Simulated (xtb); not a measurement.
# doublet [CH10N2Si2]+: levels of theory compared

We compute a comparison of 3 runs (GFN2-xTB, GFN0-xTB, GFN1-xTB) of doublet [CH10N2Si2]+. 

Program for the calculation: xtb 6.7.1.

10 further runs of the same task are left out: 10 set aside as unsound or not needed.

### Step 1. The molecule

The species is [CH10N2Si2]+ (15 atoms), meant as a doublet with charge +1. As SMILES of the parent species, `C[SiH2]N[SiH2]N`. The shape is that of a GFN2-xTB optimisation. This is one conformer, not always the lowest. That shape belongs to the parent species and isn't relaxed for this state.

Bond lengths: C1–Si2 1.901 Å, Si2–N3 1.730 Å, N3–Si4 1.733 Å, Si4–N5 1.720 Å, C1–H6 1.087 Å, C1–H7 1.087 Å, C1–H8 1.086 Å, Si2–H9 1.468 Å, Si2–H10 1.468 Å, N3–H11 1.006 Å, Si4–H12 1.463 Å, Si4–H13 1.475 Å, N5–H14 1.007 Å, N5–H15 1.006 Å. Some angles: C1–Si2–N3 112.4°, Si2–N3–Si4 130.6°, N3–Si4–N5 106.1°, C1–Si2–H9 110.1°, C1–Si2–H10 109.3°, N3–Si2–H9 106.5°, N3–Si2–H10 107.5°, Si2–C1–H6 111.2°, Si2–C1–H7 111.4°, Si2–C1–H8 111.4°.

### Step 2. Energy and forces at GFN2-xTB (run 1)

coord reads:

```
$coord
     -2.684034706590     -3.745115925567      0.670701596152  c
      0.270041863209     -1.956660223960      1.661617284122  si
      1.664754229489     -0.377926327664     -0.838339200668  n
      1.024288251331      2.566134693674     -2.123768705161  si
      1.552258833290      4.719893352433      0.253601245925  n
     -4.064479640629     -2.486312662170     -0.182320776504  h
     -2.249870129457     -5.206138781560     -0.706247344556  h
     -3.580445191067     -4.658042616374      2.275003486914  h
      2.171389803501     -3.723950992971      2.638265539851  h
     -0.403343144040     -0.062568831986      3.572961875614  h
      2.747227148197     -1.476140664990     -1.948761168759  h
      2.888881018499      3.032556895754     -4.111382643042  h
     -1.561461799517      2.622013895180     -3.161587395544  h
      1.117187187618      4.206511456156      2.033118542962  h
      1.107587378904      6.545708939524     -0.032824542785  h
$end
```

Run with:

```console
$ xtb coord --grad -c 1 --uhf 1 > coord.out
```

The program printed:

```text
* xtb version 6.7.1
[...]
          :  # basis functions                  42          :
[...]
          :  # electrons                        31          :
[...]
          :  Hamiltonian                  GFN2-xTB          :
[...]
          :  net charge                          1          :
          :  unpaired electrons                  1          :
[...]
   *** convergence criteria satisfied after 19 iterations ***
[...]
         ::                     SUMMARY                     ::
         :::::::::::::::::::::::::::::::::::::::::::::::::::::
         :: total energy             -16.130074060695 Eh    ::
         :: gradient norm              0.035866514234 Eh/a0 ::
         :: HOMO-LUMO gap              5.657442949969 eV    ::
         ::.................................................::
         :: SCC energy               -16.334116947557 Eh    ::
         :: -> isotropic ES            0.115855332203 Eh    ::
         :: -> anisotropic ES         -0.004008998742 Eh    ::
         :: -> anisotropic XC          0.007118160799 Eh    ::
         :: -> dispersion             -0.008260901445 Eh    ::
         :: repulsion energy           0.204042886862 Eh    ::
         :: add. restraining           0.000000000000 Eh    ::
         :: total charge               1.000000000000 e     ::
         :::::::::::::::::::::::::::::::::::::::::::::::::::::
[...]
        16        1.0262           -0.5643494             -15.3567 (HOMO)
        17                         -0.3564422              -9.6993 (LUMO)
[...]
     #   Z          covCN         q      C6AA      α(0)
     1   6 c        3.649    -0.186    24.516     7.113
     2  14 si       3.605     0.531    97.268    18.938
     3   7 n        2.500    -0.379    29.833     8.111
     4  14 si       3.551     0.526    98.359    19.102
     5   7 n        2.541    -0.339    28.768     7.966
     6   1 h        0.925     0.085     1.925     2.170
     7   1 h        0.925     0.089     1.893     2.151
     8   1 h        0.925     0.090     1.875     2.141
     9   1 h        0.917    -0.009     3.229     2.811
    10   1 h        0.917    -0.046     4.001     3.128
    11   1 h        0.863     0.197     1.119     1.657
    12   1 h        0.918    -0.002     3.090     2.749
    13   1 h        0.915     0.029     2.603     2.523
    14   1 h        0.861     0.206     1.076     1.625
[...]
          | TOTAL ENERGY              -16.130074060695 Eh   |
          | GRADIENT NORM               0.035866514234 Eh/α |
          | HOMO-LUMO GAP               5.657442949969 eV   |
           -------------------------------------------------
[...]
```

Standard error:

```text
normal termination of xtb
```

Wall time 0.059 s (1 thread of Intel Xeon Platinum 8259CL at 2.50GHz (Skylake/Cascade Lake), shared host).

### Step 3. Energy and forces at GFN0-xTB (run 2)

coord is that of step 2.

Run with:

```console
$ xtb coord --gfn 0 --chrg 1 -u 1 --grad --parallel 1 > coord.out
```

The program printed:

```text
* xtb version 6.7.1
[...]
          :  # basis functions                  52          :
[...]
          :  # electrons                        31          :
[...]
 Zeroth order Hamiltonian       ...        0 min,  0.001 sec ( 10.185%)
[...]
         ::                     SUMMARY                     ::
         :::::::::::::::::::::::::::::::::::::::::::::::::::::
         :: total energy             -15.457905030024 Eh    ::
         :: gradient norm              0.054649163941 Eh/a0 ::
         :: HOMO-LUMO gap              5.611275667712 eV    ::
         ::.................................................::
         :: H0 energy                -16.767891547108 Eh    ::
         :: repulsion energy           0.226061821158 Eh    ::
         :: electrostat energy         1.087688458545 Eh    ::
         :: -> Gsolv                   0.000000000000 Eh    ::
         ::    -> Gsasa                0.000000000000 Eh    ::
         ::    -> Gshift               0.000000000000 Eh    ::
         :: dispersion energy         -0.003763762618 Eh    ::
         :: short-range corr.         -0.000000000000 Eh    ::
         :: add. restraining           0.000000000000 Eh    ::
         :: total charge               1.000000000000 e     ::
         :::::::::::::::::::::::::::::::::::::::::::::::::::::
[...]
        16        1.0011           -0.4379757             -11.9179 (HOMO)
        17                         -0.2317651              -6.3066 (LUMO)
[...]
     #   Z          covCN         q      C6AA      α(0)
     1   6 c        3.649    -0.686    43.215     9.547
     2  14 si       3.605     0.716   130.910    21.204
     3   7 n        2.500    -1.065    54.269    11.026
     4  14 si       3.551     0.845   127.658    21.001
     5   7 n        2.541    -1.169    60.310    11.625
     6   1 h        0.925     0.276     0.784     1.385
     7   1 h        0.925     0.282     0.766     1.368
     8   1 h        0.925     0.275     0.788     1.389
     9   1 h        0.917     0.024     2.678     2.559
    10   1 h        0.917     0.005     2.974     2.697
    11   1 h        0.863     0.461     0.382     0.969
    12   1 h        0.918     0.045     2.389     2.418
    13   1 h        0.915     0.005     2.976     2.698
    14   1 h        0.861     0.494     0.341     0.915
[...]
          | TOTAL ENERGY              -15.457905030024 Eh   |
          | GRADIENT NORM               0.054649163941 Eh/α |
          | HOMO-LUMO GAP               5.611275667712 eV   |
           -------------------------------------------------
[...]
```

Standard error:

```text
normal termination of xtb
```

Wall time 0.055 s (1 thread of Intel Xeon Platinum 8259CL at 2.50GHz (Skylake/Cascade Lake), shared host).

### Step 4. Energy and forces at GFN1-xTB (run 3)

start.xyz reads:

```xyz
15
CH10N2Si2
C     -1.420330    -1.981830     0.354920
Si     0.142900    -1.035420     0.879290
N      0.880950    -0.199990    -0.443630
Si     0.542030     1.357940    -1.123850
N      0.821420     2.497660     0.134200
H     -2.150830    -1.315700    -0.096480
H     -1.190580    -2.754970    -0.373730
H     -1.894690    -2.464930     1.203880
H      1.149050    -1.970630     1.396110
H     -0.213440    -0.033110     1.890730
H      1.453770    -0.781140    -1.031240
H      1.528730     1.604760    -2.175650
H     -0.826290     1.387510    -1.673040
H      0.591190     2.225990     1.075880
H      0.586110     3.463840    -0.017370
```

Run with:

```console
$ xtb --json --grad --chrg 1 --uhf 1 --gfn1 --parallel 1 -- start.xyz > xtb.out 2> xtb.err
```

The program printed:

```text
* xtb version 6.7.1
[...]
          :  # basis functions                  52          :
[...]
          :  # electrons                        31          :
[...]
          :  Hamiltonian                  GFN1-xTB          :
[...]
          :  net charge                          1          :
          :  unpaired electrons                  1          :
[...]
   *** convergence criteria satisfied after 18 iterations ***
[...]
         ::                     SUMMARY                     ::
         :::::::::::::::::::::::::::::::::::::::::::::::::::::
         :: total energy             -17.234381993146 Eh    ::
         :: gradient norm              0.044755189204 Eh/a0 ::
         :: HOMO-LUMO gap              6.548312308776 eV    ::
         ::.................................................::
         :: SCC energy               -17.427658023572 Eh    ::
         :: -> electrostatic           0.095170846902 Eh    ::
         :: repulsion energy           0.199003186611 Eh    ::
         :: dispersion energy         -0.005727156186 Eh    ::
         :: halogen bond corr.         0.000000000000 Eh    ::
         :: add. restraining           0.000000000000 Eh    ::
         :: total charge               1.000000000000 e     ::
         :::::::::::::::::::::::::::::::::::::::::::::::::::::
[...]
        16        1.0808           -0.5937501             -16.1568 (HOMO)
        17                         -0.3531041              -9.6085 (LUMO)
[...]
     #   Z sym  total        # sym  WBO       # sym  WBO       # sym  WBO
 ---------------------------------------------------------------------------
     1   6 C    3.903 --     7 H    0.927     6 H    0.926     8 H    0.921
                             2 Si   0.918
     2  14 Si   4.243 --     3 N    1.153     1 C    0.918    10 H    0.910
                             9 H    0.873     4 Si   0.128
     3   7 N    3.378 --     2 Si   1.153     4 Si   1.114    11 H    0.856
     4  14 Si   4.399 --     5 N    1.279     3 N    1.114    12 H    0.887
                            13 H    0.827     2 Si   0.128
     5   7 N    3.258 --     4 Si   1.279    15 H    0.893    14 H    0.888
     6   1 H    0.992 --     1 C    0.926
     7   1 H    0.990 --     1 C    0.927
     8   1 H    0.984 --     1 C    0.921
     9   1 H    0.984 --     2 Si   0.873
    10   1 H    0.983 --     2 Si   0.910
[...]
          | TOTAL ENERGY              -17.234381993146 Eh   |
          | GRADIENT NORM               0.044755189204 Eh/α |
          | HOMO-LUMO GAP               6.548312308776 eV   |
           -------------------------------------------------
[...]
```

Standard error:

```text
normal termination of xtb
```

Run time: 0.067 s. Hardware: 1 thread of Intel Xeon Platinum 8259CL at 2.50GHz (Skylake/Cascade Lake), shared host.

### Step 5. The series

| run | level | energy (Eh) | HOMO energy (eV) | LUMO energy (eV) | dispersion energy (kJ/mol) | wall time |
| --- | --- | --- | --- | --- | --- | --- |
| 1 | GFN2-xTB | -16.130074 | -15.36 | -9.70 | -21.69 | 0.059 s |
| 2 | GFN0-xTB | -15.457905 | -11.92 | -6.31 | -9.88 | 0.055 s |
| 3 | GFN1-xTB | -17.234382 | -16.16 | -9.61 | -15.04 | 0.067 s |

### Step 6. What came out

| quantity | value |
| --- | --- |
| run 3: total energy | -17.23438 Eh |
| run 3: HOMO energy (partly filled) | -16.16 eV |
| run 3: LUMO energy | -9.61 eV |
| run 3: dispersion energy | -15.04 kJ/mol |
| run 3: largest force on an atom | 1.193 eV/Å |

**Reading.** Force-field and semi-empirical energies have zeros of their own, so their totals don't compare. All runs together took 0.18 s, the longest 0.067 s.
